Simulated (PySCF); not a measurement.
# C₂H₇AlAsN: core binding energies at several levels of theory, part 2 of 4

PySCF 2.14.0. Atoms count from 0. Earlier steps stand in the parts before.

### Step 5. Core holes by ΔSCF: PBE0, X2C

The job: settings as JSON, then the geometry in Å.

```
{"job": {"kind": "xps", "xc": "PBE0"}, "charge": 0, "multiplicity": 1}
C     -2.479029    -1.067483     0.976296
C     -1.411839    -0.306070     0.369629
N     -0.546250     0.292495    -0.098652
Al     1.124645     1.236090    -0.755675
As     2.724040    -0.086815     0.591965
H     -3.219167    -0.386307     1.419978
H     -2.969433    -1.693751     0.217474
H     -2.063595    -1.712745     1.764272
H      1.004961     0.971177    -2.327781
H      0.852180     2.707608    -0.188247
H      3.830148     0.943437     0.380447
H      3.193104    -0.925645    -0.593894
```

Level: delta-SCF UKS PBE0, pcX-2 on the ionised atom, pcseg-1 elsewhere, spin-free X2C.

The log of the run:

```text
ground state, core basis on atom 0 (C), 153 functions
  cycle   1  E = -2632.59266440  |g| = 3.87e-01
  cycle   2  E = -2632.49817398  |g| = 7.99e-01
  cycle   3  E = -2632.63770845  |g| = 1.04e-01
  cycle   4  E = -2632.64032841  |g| = 3.54e-02
  cycle   5  E = -2632.64065894  |g| = 3.58e-03
  cycle   6  E = -2632.64066106  |g| = 9.10e-04
  cycle   7  E = -2632.64066278  |g| = 2.29e-04
  E(ground) = -2632.64226722 Eh
hole in C 1s of atom 0
  cycle   1  E = -2621.32267553  |g| = 1.51e+00
  cycle   2  E = -2613.42582286  |g| = 3.46e+00
  cycle   3  E = -2621.54686137  |g| = 6.92e-01
  cycle   4  E = -2621.62249993  |g| = 7.56e-01
  cycle   5  E = -2621.71595917  |g| = 4.08e-01
  cycle   6  E = -2621.86367828  |g| = 7.70e-02
  cycle   7  E = -2621.86702556  |g| = 2.17e-02
  cycle   8  E = -2621.86731898  |g| = 5.19e-03
  cycle   9  E = -2621.86734036  |g| = 2.03e-03
  cycle  10  E = -2621.86734389  |g| = 6.63e-04
  cycle  11  E = -2621.86734622  |g| = 3.44e-04
  E(ion) = -2621.86899221 Eh   <S^2> = 0.7620   hole on atom = 1.000   binding energy = 293.156 eV
ground state, core basis on atom 1 (C), 153 functions
  cycle   1  E = -2632.64625609  |g| = 6.10e-02
  cycle   2  E = -2632.64615802  |g| = 2.95e-02
  cycle   3  E = -2632.64600971  |g| = 3.98e-02
  cycle   4  E = -2632.64633574  |g| = 6.72e-03
  cycle   5  E = -2632.64634735  |g| = 2.00e-04
  E(ground) = -2632.64794036 Eh
hole in C 1s of atom 1
  cycle   1  E = -2621.30303946  |g| = 1.51e+00
  cycle   2  E = -2617.44562355  |g| = 2.56e+00
  cycle   3  E = -2621.44823181  |g| = 8.02e-01
  cycle   4  E = -2621.68222029  |g| = 6.68e-01
  cycle   5  E = -2621.77261804  |g| = 3.78e-01
  cycle   6  E = -2621.87259290  |g| = 7.12e-02
  cycle   7  E = -2621.87578210  |g| = 4.80e-02
  cycle   8  E = -2621.87805648  |g| = 2.16e-02
  cycle   9  E = -2621.87875191  |g| = 1.75e-02
  cycle  10  E = -2621.87923665  |g| = 1.36e-02
  cycle  11  E = -2621.87938028  |g| = 4.14e-03
  cycle  12  E = -2621.87939484  |g| = 8.96e-04
  cycle  13  E = -2621.87939568  |g| = 5.33e-04
  cycle  14  E = -2621.87939717  |g| = 1.52e-04
  E(ion) = -2621.88102633 Eh   <S^2> = 1.1748   hole on atom = 1.000   binding energy = 292.983 eV
ground state, core basis on atom 2 (N), 153 functions
  cycle   1  E = -2632.65421896  |g| = 7.91e-02
  cycle   2  E = -2632.65302413  |g| = 8.31e-02
  cycle   3  E = -2632.65389505  |g| = 5.32e-02
  cycle   4  E = -2632.65448976  |g| = 8.48e-04
  cycle   5  E = -2632.65448714  |g| = 2.03e-04
  E(ground) = -2632.65611867 Eh
hole in N 1s of atom 2
  cycle   1  E = -2617.01579579  |g| = 1.86e+00
  cycle   2  E = -2612.94971437  |g| = 2.62e+00
  cycle   3  E = -2617.12657270  |g| = 9.21e-01
  cycle   4  E = -2617.62896035  |g| = 4.79e-01
  cycle   5  E = -2617.70565252  |g| = 1.99e-01
  cycle   6  E = -2617.72685682  |g| = 2.82e-02
  cycle   7  E = -2617.72748319  |g| = 1.24e-02
  cycle   8  E = -2617.72780209  |g| = 4.85e-03
  cycle   9  E = -2617.72802659  |g| = 8.42e-03
  cycle  10  E = -2617.72805898  |g| = 8.42e-03
  cycle  11  E = -2617.72799832  |g| = 8.23e-03
  cycle  12  E = -2617.72713855  |g| = 1.56e-02
  cycle  13  E = -2617.72736641  |g| = 5.77e-03
  cycle  14  E = -2617.72715544  |g| = 7.09e-03
  cycle  15  E = -2617.72719456  |g| = 4.47e-03
  cycle  16  E = -2617.72720699  |g| = 1.49e-03
  cycle  17  E = -2617.72720946  |g| = 2.23e-04
  E(ion) = -2617.72893208 Eh   <S^2> = 0.7777   hole on atom = 1.000   binding energy = 406.189 eV
ground state, core basis on atom 3 (Al), 164 functions
  cycle   1  E = -2632.68220113  |g| = 1.80e-01
  cycle   2  E = -2632.68159644  |g| = 6.87e-02
  cycle   3  E = -2632.67980191  |g| = 1.13e-01
  cycle   4  E = -2632.68251478  |g| = 1.07e-02
  cycle   5  E = -2632.68254148  |g| = 8.55e-04
  cycle   6  E = -2632.68254181  |g| = 1.05e-04
  E(ground) = -2632.68455298 Eh
hole in Al 1s of atom 3
  cycle   1  E = -2574.18824258  |g| = 4.02e+00
  cycle   2  E = -2574.53330608  |g| = 1.83e+00
  cycle   3  E = -2574.92019046  |g| = 7.15e-01
  cycle   4  E = -2575.10732903  |g| = 5.07e-01
  cycle   5  E = -2575.21323438  |g| = 1.27e-01
  cycle   6  E = -2575.22302365  |g| = 1.63e-02
  cycle   7  E = -2575.22319192  |g| = 4.94e-03
  cycle   8  E = -2575.22321421  |g| = 8.84e-04
  cycle   9  E = -2575.22321472  |g| = 1.70e-04
  E(ion) = -2575.22523760 Eh   <S^2> = 0.7520   hole on atom = 1.000   binding energy = 1563.548 eV
hole in Al 2p of atom 3
  cycle   1  E = -2629.48856003  |g| = 1.08e+00
  cycle   2  E = -2629.47146831  |g| = 8.63e-01
  cycle   3  E = -2629.70976825  |g| = 3.63e-01
  cycle   4  E = -2629.77015366  |g| = 1.43e-01
  cycle   5  E = -2629.77776243  |g| = 4.36e-02
  cycle   6  E = -2629.77907992  |g| = 4.85e-03
  cycle   7  E = -2629.77909338  |g| = 1.28e-03
  cycle   8  E = -2629.77909523  |g| = 2.83e-04
  E(ion) = -2629.78112169 Eh   <S^2> = 0.7518   hole on atom = 1.003   binding energy = 79.006 eV
  2p3/2 = 78.767 eV   2p1/2 = 79.201 eV
```

Run time: 53 s. Hardware: 1 thread of Arm Neoverse V1, shared host; peak memory 0.69 GiB.

The holes in one table. −ε is the ground-state orbital energy:

| hole | stands for | environment | ΔSCF (eV; 2p as the shell's mean) | −ε (eV) | ⟨S²⟩ |
| --- | --- | --- | --- | --- | --- |
| C1s on C0 | C0 | methyl carbon α to a nitrile | 293.16 | 281.0 | 0.762 |
| C1s on C1 | C1 | nitrilium-type carbon | 292.98 (doubtful) | 281.7 | 1.175 |
| N1s on N2 | N2 | donor nitrogen of a Lewis adduct | 406.19 | 393.7 | 0.778 |
| Al1s on Al3 | Al3 | aluminium bonded to As, N, 2 H | 1563.55 | 1529.8 | 0.752 |
| Al2p on Al3 | Al3 | aluminium bonded to As, N, 2 H | 78.91 | 72.6 | 0.752 |

Doubtful: the ion did not converge, its hole moved, or its ⟨S²⟩ is well above 0.75.

With the spin-orbit splitting: Al3 2p3/2 78.77, 2p1/2 79.20 eV. The table gives each 2p level as the mean over the whole 2p shell (two parts 2p3/2, one part 2p1/2), which differs a little from the single hole in the log.

### Step 6. X-ray photoelectron lines: PBE, X2C

Same as in step 5 but for these lines:

```diff
@@ -1,2 +1,2 @@
-{"job": {"kind": "xps", "xc": "PBE0"}, "charge": 0, "multiplicity": 1}
+{"job": {"kind": "xps", "xc": "PBE"}, "charge": 0, "multiplicity": 1}
 C     -2.479029    -1.067483     0.976296
```

Level: delta-SCF UKS PBE, pcX-2 on the ionised atom, pcseg-1 elsewhere, spin-free X2C.

The log of the run:

```text
ground state, core basis on atom 0 (C), 153 functions
  cycle   1  E = -2632.49153906  |g| = 4.46e-01
  cycle   2  E = -2632.27767162  |g| = 1.07e+00
  cycle   3  E = -2632.53594797  |g| = 2.75e-01
  cycle   4  E = -2632.55364235  |g| = 6.21e-02
  cycle   5  E = -2632.55463161  |g| = 1.34e-02
  cycle   6  E = -2632.55469061  |g| = 3.24e-03
  cycle   7  E = -2632.55469695  |g| = 7.19e-04
  cycle   8  E = -2632.55469804  |g| = 1.23e-04
  E(ground) = -2632.55690988 Eh
hole in C 1s of atom 0
  cycle   1  E = -2621.25286239  |g| = 1.52e+00
  cycle   2  E = -2604.68369033  |g| = 4.24e+00
  cycle   3  E = -2621.27996133  |g| = 8.91e-01
  cycle   4  E = -2621.18714009  |g| = 1.16e+00
  cycle   5  E = -2619.79801828  |g| = 1.33e+00
  cycle   6  E = -2621.78805812  |g| = 1.25e-01
  cycle   7  E = -2621.80160099  |g| = 4.93e-02
  cycle   8  E = -2621.80385389  |g| = 1.35e-02
  cycle   9  E = -2621.80397601  |g| = 6.26e-03
  cycle  10  E = -2621.80400373  |g| = 2.33e-03
  cycle  11  E = -2621.80400727  |g| = 5.37e-04
  cycle  12  E = -2621.80400691  |g| = 3.49e-04
  E(ion) = -2621.80627500 Eh   <S^2> = 0.7603   hole on atom = 1.000   binding energy = 292.540 eV
ground state, core basis on atom 1 (C), 153 functions
  cycle   1  E = -2632.55960585  |g| = 7.58e-02
  cycle   2  E = -2632.55897836  |g| = 5.85e-02
  cycle   3  E = -2632.55799098  |g| = 8.98e-02
  cycle   4  E = -2632.55967986  |g| = 1.53e-02
  cycle   5  E = -2632.55973887  |g| = 7.17e-04
  cycle   6  E = -2632.55973987  |g| = 1.45e-04
  E(ground) = -2632.56193657 Eh
hole in C 1s of atom 1
  cycle   1  E = -2621.23968940  |g| = 1.52e+00
  cycle   2  E = -2612.54439689  |g| = 3.36e+00
  cycle   3  E = -2621.24289455  |g| = 9.22e-01
  cycle   4  E = -2621.18900253  |g| = 1.03e+00
  cycle   5  E = -2621.73073541  |g| = 3.57e-01
  cycle   6  E = -2621.74382952  |g| = 3.32e-01
  cycle   7  E = -2621.80950607  |g| = 1.53e-01
  cycle   8  E = -2621.78424723  |g| = 2.12e-01
  cycle   9  E = -2621.80992608  |g| = 1.30e-01
  cycle  10  E = -2621.82168272  |g| = 5.75e-02
  cycle  11  E = -2621.82394064  |g| = 3.10e-02
  cycle  12  E = -2621.82485581  |g| = 1.99e-03
  cycle  13  E = -2621.82485821  |g| = 1.48e-03
  cycle  14  E = -2621.82486177  |g| = 5.21e-04
  cycle  15  E = -2621.82486125  |g| = 2.99e-04
  E(ion) = -2621.82709468 Eh   <S^2> = 0.9814   hole on atom = 1.000   binding energy = 292.110 eV
ground state, core basis on atom 2 (N), 153 functions
  cycle   1  E = -2632.56770950  |g| = 9.84e-02
  cycle   2  E = -2632.56347920  |g| = 1.47e-01
  cycle   3  E = -2632.56625765  |g| = 9.24e-02
  cycle   4  E = -2632.56809654  |g| = 1.93e-03
  cycle   5  E = -2632.56810014  |g| = 8.14e-04
  cycle   6  E = -2632.56810060  |g| = 1.27e-04
  E(ground) = -2632.57035306 Eh
hole in N 1s of atom 2
  cycle   1  E = -2616.94861705  |g| = 1.88e+00
  cycle   2  E = -2612.15836256  |g| = 2.92e+00
  cycle   3  E = -2616.90132586  |g| = 1.01e+00
  cycle   4  E = -2617.27540050  |g| = 8.69e-01
  cycle   5  E = -2617.60260354  |g| = 2.47e-01
  cycle   6  E = -2616.12835964  |g| = 1.28e+00
  cycle   7  E = -2616.46096963  |g| = 1.14e+00
  cycle   8  E = -2616.43462982  |g| = 1.17e+00
  cycle   9  E = -2616.47392612  |g| = 1.16e+00
  cycle  10  E = -2616.83658556  |g| = 9.71e-01
  cycle  11  E = -2616.79604921  |g| = 9.91e-01
  cycle  12  E = -2616.71755518  |g| = 1.04e+00
  cycle  13  E = -2616.71346700  |g| = 1.04e+00
  cycle  14  E = -2617.24910987  |g| = 7.07e-01
  cycle  15  E = -2617.65406321  |g| = 1.37e-01
  cycle  16  E = -2617.63385897  |g| = 1.92e-01
  cycle  17  E = -2617.66702476  |g| = 5.34e-02
  cycle  18  E = -2617.66986646  |g| = 9.83e-03
  cycle  19  E = -2617.66989830  |g| = 4.09e-03
  cycle  20  E = -2617.66991200  |g| = 1.49e-03
  cycle  21  E = -2617.66991356  |g| = 5.84e-04
  cycle  22  E = -2617.66991487  |g| = 1.07e-04
  E(ion) = -2617.67228814 Eh   <S^2> = 0.9456   hole on atom = 1.000   binding energy = 405.397 eV
ground state, core basis on atom 3 (Al), 164 functions
  cycle   1  E = -2632.59647863  |g| = 2.30e-01
  cycle   2  E = -2632.59449081  |g| = 1.10e-01
  cycle   3  E = -2632.58396456  |g| = 2.44e-01
  cycle   4  E = -2632.59676622  |g| = 2.64e-02
  cycle   5  E = -2632.59691625  |g| = 3.72e-03
  cycle   6  E = -2632.59692207  |g| = 4.34e-04
  E(ground) = -2632.59965154 Eh
hole in Al 1s of atom 3
  cycle   1  E = -2574.12862433  |g| = 4.05e+00
  cycle   2  E = -2573.37726827  |g| = 2.46e+00
  cycle   3  E = -2573.78184875  |g| = 1.44e+00
  cycle   4  E = -2574.75170687  |g| = 9.58e-01
  cycle   5  E = -2575.07122939  |g| = 3.85e-01
  cycle   6  E = -2575.16840940  |g| = 7.50e-02
  cycle   7  E = -2575.17230636  |g| = 3.18e-02
  cycle   8  E = -2575.17301330  |g| = 8.21e-03
  cycle   9  E = -2575.17305578  |g| = 2.12e-03
  cycle  10  E = -2575.17305467  |g| = 5.45e-04
  cycle  11  E = -2575.17305518  |g| = 2.08e-04
  E(ion) = -2575.17580375 Eh   <S^2> = 0.7515   hole on atom = 1.000   binding energy = 1562.582 eV
hole in Al 2p of atom 3
  cycle   1  E = -2629.40731176  |g| = 1.09e+00
  cycle   2  E = -2628.89520825  |g| = 1.28e+00
  cycle   3  E = -2629.44532008  |g| = 6.67e-01
  cycle   4  E = -2629.65688248  |g| = 3.09e-01
  cycle   5  E = -2629.68773589  |g| = 1.35e-01
  cycle   6  E = -2629.70083096  |g| = 2.15e-02
  cycle   7  E = -2629.70115642  |g| = 6.25e-03
  cycle   8  E = -2629.70118855  |g| = 1.27e-03
  cycle   9  E = -2629.70118706  |g| = 2.78e-04
  E(ion) = -2629.70393821 Eh   <S^2> = 0.7513   hole on atom = 1.003   binding energy = 78.796 eV
  2p3/2 = 78.540 eV   2p1/2 = 78.986 eV
```

Wall time 23 s (1 thread of Arm Neoverse V1, shared host); peak memory 0.54 GiB.

Binding energies by hole, beside the orbital energy of the ground state; the difference holds orbital relaxation and, for a density functional, its self-interaction error:

| hole | stands for | environment | ΔSCF (eV; 2p as the shell's mean) | −ε (eV) | ⟨S²⟩ |
| --- | --- | --- | --- | --- | --- |
| C1s on C0 | C0 | methyl carbon α to a nitrile | 292.54 | 271.7 | 0.760 |
| C1s on C1 | C1 | nitrilium-type carbon | 292.11 (doubtful) | 272.1 | 0.981 |
| N1s on N2 | N2 | donor nitrogen of a Lewis adduct | 405.40 (doubtful) | 382.6 | 0.946 |
| Al1s on Al3 | Al3 | aluminium bonded to As, N, 2 H | 1562.58 | 1508.5 | 0.752 |
| Al2p on Al3 | Al3 | aluminium bonded to As, N, 2 H | 78.69 | 67.7 | 0.751 |

Doubtful: the ion did not converge, its hole moved, or its ⟨S²⟩ is well above 0.75.

With the spin-orbit splitting: Al3 2p3/2 78.54, 2p1/2 78.99 eV. The table gives each 2p level as the mean over the whole 2p shell (two parts 2p3/2, one part 2p1/2), which differs a little from the single hole in the log.

### Step 7. Core holes by ΔSCF: HF, X2C

Same as in step 6 but for these lines:

```diff
@@ -1,2 +1,2 @@
-{"job": {"kind": "xps", "xc": "PBE"}, "charge": 0, "multiplicity": 1}
+{"job": {"kind": "xps", "xc": "HF"}, "charge": 0, "multiplicity": 1}
 C     -2.479029    -1.067483     0.976296
```

Method: delta-SCF UKS HF, pcX-2 on the ionised atom, pcseg-1 elsewhere, spin-free X2C.

The log of the run:

```text
ground state, core basis on atom 0 (C), 153 functions
  cycle   1  E = -2629.94974196  |g| = 5.22e-01
  cycle   2  E = -2630.01998866  |g| = 3.73e-01
  cycle   3  E = -2630.04937384  |g| = 8.70e-02
  cycle   4  E = -2630.05199438  |g| = 2.70e-02
  cycle   5  E = -2630.05224738  |g| = 4.69e-03
  cycle   6  E = -2630.05226241  |g| = 1.26e-03
  cycle   7  E = -2630.05226323  |g| = 2.42e-04
  E(ground) = -2630.05226323 Eh
hole in C 1s of atom 0
  cycle   1  E = -2618.71377065  |g| = 1.49e+00
  cycle   2  E = -2619.07841387  |g| = 7.11e-01
  cycle   3  E = -2619.24004633  |g| = 1.51e-01
  cycle   4  E = -2619.24743402  |g| = 7.64e-02
  cycle   5  E = -2619.24998841  |g| = 1.61e-02
  cycle   6  E = -2619.25040291  |g| = 9.37e-03
  cycle   7  E = -2619.25061951  |g| = 3.90e-03
  cycle   8  E = -2619.25066427  |g| = 2.65e-03
  cycle   9  E = -2619.25068851  |g| = 2.50e-03
  cycle  10  E = -2619.25073589  |g| = 2.33e-03
  cycle  11  E = -2619.25092263  |g| = 1.40e-03
  cycle  12  E = -2619.25098929  |g| = 5.31e-04
  cycle  13  E = -2619.25098835  |g| = 3.07e-04
  E(ion) = -2619.25098835 Eh   <S^2> = 0.8206   hole on atom = 1.000   binding energy = 293.918 eV
ground state, core basis on atom 1 (C), 153 functions
  cycle   1  E = -2630.05950790  |g| = 3.18e-02
  cycle   2  E = -2630.05963121  |g| = 5.85e-03
  cycle   3  E = -2630.05963705  |g| = 4.11e-03
  cycle   4  E = -2630.05964040  |g| = 7.00e-04
  cycle   5  E = -2630.05964055  |g| = 2.26e-04
  E(ground) = -2630.05964055 Eh
hole in C 1s of atom 1
  cycle   1  E = -2618.68566553  |g| = 1.48e+00
  cycle   2  E = -2618.39003370  |g| = 1.34e+00
  cycle   3  E = -2619.16449409  |g| = 3.29e-01
  cycle   4  E = -2619.22623345  |g| = 5.35e-02
  cycle   5  E = -2619.23092026  |g| = 4.33e-02
  cycle   6  E = -2619.23356614  |g| = 3.17e-02
  cycle   7  E = -2619.23623285  |g| = 3.01e-02
  cycle   8  E = -2619.23947431  |g| = 2.91e-02
  cycle   9  E = -2619.24839714  |g| = 1.95e-02
  cycle  10  E = -2619.25109065  |g| = 4.95e-03
[... 30 cycles left out ...]
  cycle  41  E = -2619.25111497  |g| = 1.54e-03
  cycle  42  E = -2619.25108310  |g| = 2.08e-03
  cycle  43  E = -2619.25111437  |g| = 1.54e-03
  cycle  44  E = -2619.25111575  |g| = 1.53e-03
  cycle  45  E = -2619.25113602  |g| = 1.37e-03
  cycle  46  E = -2619.25111995  |g| = 1.46e-03
  cycle  47  E = -2619.25115920  |g| = 1.40e-03
  cycle  48  E = -2619.25115052  |g| = 1.34e-03
  cycle  49  E = -2619.25112569  |g| = 1.40e-03
  cycle  50  E = -2619.25113027  |g| = 1.37e-03
hole again with damping 0.5
  cycle   1  E = -2618.68566553  |g| = 1.48e+00
  cycle   2  E = -2618.39003370  |g| = 1.34e+00
  cycle   3  E = -2619.18172175  |g| = 2.73e-01
  cycle   4  E = -2619.22309883  |g| = 8.58e-02
  cycle   5  E = -2619.22784629  |g| = 4.88e-02
  cycle   6  E = -2619.23166868  |g| = 3.35e-02
  cycle   7  E = -2619.23450232  |g| = 3.16e-02
  cycle   8  E = -2619.23699359  |g| = 2.98e-02
  cycle   9  E = -2619.24020780  |g| = 2.87e-02
  cycle  10  E = -2619.24791811  |g| = 2.09e-02
[... 60 cycles left out ...]
  cycle  71  E = -2619.25118078  |g| = 1.80e-03
  cycle  72  E = -2619.25115566  |g| = 1.49e-03
  cycle  73  E = -2619.25115166  |g| = 1.47e-03
  cycle  74  E = -2619.25114927  |g| = 1.48e-03
  cycle  75  E = -2619.25116292  |g| = 1.58e-03
  cycle  76  E = -2619.25116324  |g| = 1.57e-03
  cycle  77  E = -2619.25115973  |g| = 1.52e-03
  cycle  78  E = -2619.25116490  |g| = 1.53e-03
  cycle  79  E = -2619.25115332  |g| = 1.45e-03
  cycle  80  E = -2619.25100799  |g| = 3.85e-03
hole again, all orbitals by overlap
  cycle   1  E = -2618.68566553  |g| = 1.48e+00
  cycle   2  E = -2618.49141648  |g| = 1.27e+00
  cycle   3  E = -2619.19202071  |g| = 2.21e-01
  cycle   4  E = -2619.21981259  |g| = 8.00e-02
  cycle   5  E = -2619.22492405  |g| = 4.76e-02
  cycle   6  E = -2619.22923033  |g| = 3.19e-02
  cycle   7  E = -2619.23196948  |g| = 3.01e-02
  cycle   8  E = -2619.23433538  |g| = 2.86e-02
  cycle   9  E = -2619.23626630  |g| = 2.84e-02
  cycle  10  E = -2619.23936011  |g| = 2.78e-02
[... 60 cycles left out ...]
  cycle  71  E = -2619.25114894  |g| = 1.38e-03
  cycle  72  E = -2619.25117483  |g| = 1.63e-03
  cycle  73  E = -2619.25114364  |g| = 1.38e-03
  cycle  74  E = -2619.25113833  |g| = 1.39e-03
  cycle  75  E = -2619.25110974  |g| = 1.66e-03
  cycle  76  E = -2619.25112421  |g| = 1.46e-03
  cycle  77  E = -2619.25112951  |g| = 1.38e-03
  cycle  78  E = -2619.25115272  |g| = 1.41e-03
  cycle  79  E = -2619.25114026  |g| = 1.39e-03
  cycle  80  E = -2619.25114265  |g| = 1.39e-03
  E(ion) = -2619.25114265 Eh   <S^2> = 1.4471   hole on atom = 1.000   binding energy = 294.114 eV
ground state, core basis on atom 2 (N), 153 functions
  cycle   1  E = -2630.06804490  |g| = 3.43e-02
  cycle   2  E = -2630.06815149  |g| = 1.68e-02
  cycle   3  E = -2630.06820037  |g| = 7.41e-03
  cycle   4  E = -2630.06821163  |g| = 3.74e-04
  E(ground) = -2630.06821163 Eh
hole in N 1s of atom 2
  cycle   1  E = -2614.41157255  |g| = 1.84e+00
  cycle   2  E = -2614.70714649  |g| = 1.18e+00
  cycle   3  E = -2615.09560797  |g| = 1.97e-01
  cycle   4  E = -2615.11016899  |g| = 5.14e-02
  cycle   5  E = -2615.11187283  |g| = 2.40e-02
  cycle   6  E = -2615.11339615  |g| = 1.75e-02
  cycle   7  E = -2615.11493429  |g| = 1.12e-02
  cycle   8  E = -2615.11557173  |g| = 4.63e-03
  cycle   9  E = -2615.11564187  |g| = 1.30e-03
  cycle  10  E = -2615.11564868  |g| = 7.08e-04
  cycle  11  E = -2615.11565136  |g| = 3.72e-04
  E(ion) = -2615.11565136 Eh   <S^2> = 0.9024   hole on atom = 1.000   binding energy = 406.880 eV
ground state, core basis on atom 3 (Al), 164 functions
  cycle   1  E = -2630.09696178  |g| = 6.62e-02
  cycle   2  E = -2630.09717686  |g| = 1.74e-02
  cycle   3  E = -2630.09720712  |g| = 1.27e-02
  cycle   4  E = -2630.09724051  |g| = 9.01e-04
  cycle   5  E = -2630.09724084  |g| = 2.57e-04
  E(ground) = -2630.09724084 Eh
hole in Al 1s of atom 3
  cycle   1  E = -2571.53892359  |g| = 3.96e+00
  cycle   2  E = -2572.44417891  |g| = 9.80e-01
  cycle   3  E = -2572.54120525  |g| = 1.15e-01
  cycle   4  E = -2572.54454409  |g| = 7.25e-02
  cycle   5  E = -2572.54679020  |g| = 8.24e-03
  cycle   6  E = -2572.54685564  |g| = 3.14e-03
  cycle   7  E = -2572.54687613  |g| = 1.59e-03
  cycle   8  E = -2572.54688469  |g| = 8.37e-04
  cycle   9  E = -2572.54688779  |g| = 4.35e-04
  E(ion) = -2572.54688779 Eh   <S^2> = 0.7550   hole on atom = 1.000   binding energy = 1566.025 eV
hole in Al 2p of atom 3
  cycle   1  E = -2626.93164878  |g| = 1.07e+00
  cycle   2  E = -2627.18288585  |g| = 3.65e-01
  cycle   3  E = -2627.21212906  |g| = 7.46e-02
  cycle   4  E = -2627.21417227  |g| = 3.68e-02
  cycle   5  E = -2627.21481721  |g| = 5.69e-03
  cycle   6  E = -2627.21486559  |g| = 2.66e-03
  cycle   7  E = -2627.21488428  |g| = 1.39e-03
  cycle   8  E = -2627.21489138  |g| = 8.68e-04
  cycle   9  E = -2627.21489488  |g| = 6.08e-04
  cycle  10  E = -2627.21489706  |g| = 4.13e-04
  E(ion) = -2627.21489706 Eh   <S^2> = 0.7551   hole on atom = 1.003   binding energy = 78.433 eV
  2p3/2 = 78.260 eV   2p1/2 = 78.661 eV
```

It took 1.8 min on 1 thread of Arm Neoverse V1, shared host; peak memory 0.63 GiB.

**What went wrong.** The run did not converge. Numbers from the part that failed are no properties of the molecule.

[end of part 2 of 4]
